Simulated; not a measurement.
Write a Python script for the DFT code, driven from Python that makes a cleavage or sliding curve of LiHPd, space group P4/mmm. Settings (first run): PBEsol, PAW, cutoff 463 eV, 6×6×3 k-points, Fermi-Dirac smearing of 0.1 eV.

```
Li H Pd
1.0
     2.77947    0.00000    0.00000
     0.00000    2.77947    0.00000
     0.00000    0.00000    3.90432
Li H Pd
1 1 1
Direct
  0.50000 0.50000 0.50000
  0.50000 0.50000 0.00000
  0.00000 0.00000 0.00000
```

Script `cleave.py`:
```python
"""Pulling the layers of LiHPd apart."""

import dft as az
import numpy as np

vectors0 = np.array([
    [2.7794667, 0.0, 0.0],
    [0.0, 2.7794667, 0.0],
    [0.0, 0.0, 3.90431543],
])
sites = [
    ("Li", [0.5, 0.5, 0.5]),
    ("H", [0.5, 0.5, 0.0]),
    ("Pd", [0.0, 0.0, 0.0]),
]


def make_crystal(cell):
    crystal = az.Crystal(lattice=az.Lattice.of(cell))
    for symbol, position in sites:
        crystal = crystal.atom(symbol, position)
    return crystal

block = make_crystal(vectors0).supercell(1, 1, 2).resolved()
cell0 = np.array(block.lattice.vectors)
xyz = np.array([site.position for site in block.sites]) @ cell0
normal = np.cross(cell0[0], cell0[1])
area = np.linalg.norm(normal)
normal *= np.sign(normal @ cell0[2]) / area
# the atoms stay where they are; only the third vector changes
energies = []
for amount in [0, 1.0, 2.0, 3.0, 5.0]:
    cell = cell0.copy()
    cell[2] += amount * normal
    moved = az.Crystal(lattice=az.Lattice.of(cell))
    for site, fraction in zip(block.sites, xyz @ np.linalg.inv(cell)):
        moved = moved.atom(site.symbol, fraction)
    model = moved.calculation()
    model = model.functional("pbesol")
    model = model.pseudopotentials("paw")
    model = model.basis(34 * az.Ry).occupations("Fermi-Dirac", width=100 * az.meV)
    model = model.kpoints(6, 6, 3)
    energies.append(model.run().report["free_energy_ev"])
    print(f"gap {amount:4.2f} A: {(energies[-1] - energies[0]) / area * 16.02177:8.4f} J/m^2")
```

Running `python cleave.py` prints:
```text
gap 0.00 A:   0.0000 J/m^2
gap 1.00 A:   0.9691 J/m^2
gap 2.00 A:   1.8473 J/m^2
gap 3.00 A:   2.1670 J/m^2
gap 5.00 A:   2.2807 J/m^2
```

Notes:
- This cell is a computed structure, which may not be the phase found in nature.
- Levels are Kohn-Sham eigenvalues on this mesh, without spin-orbit coupling.
- The atoms are held rigidly, so these energies lie above those of relaxed faces or faults.
- Hardware and time: 14 s on 1 thread of Arm Neoverse V2, with other jobs on the host, peak memory 0.41 GiB.

(Lines on the test bed's own set-up are left out of the output.)
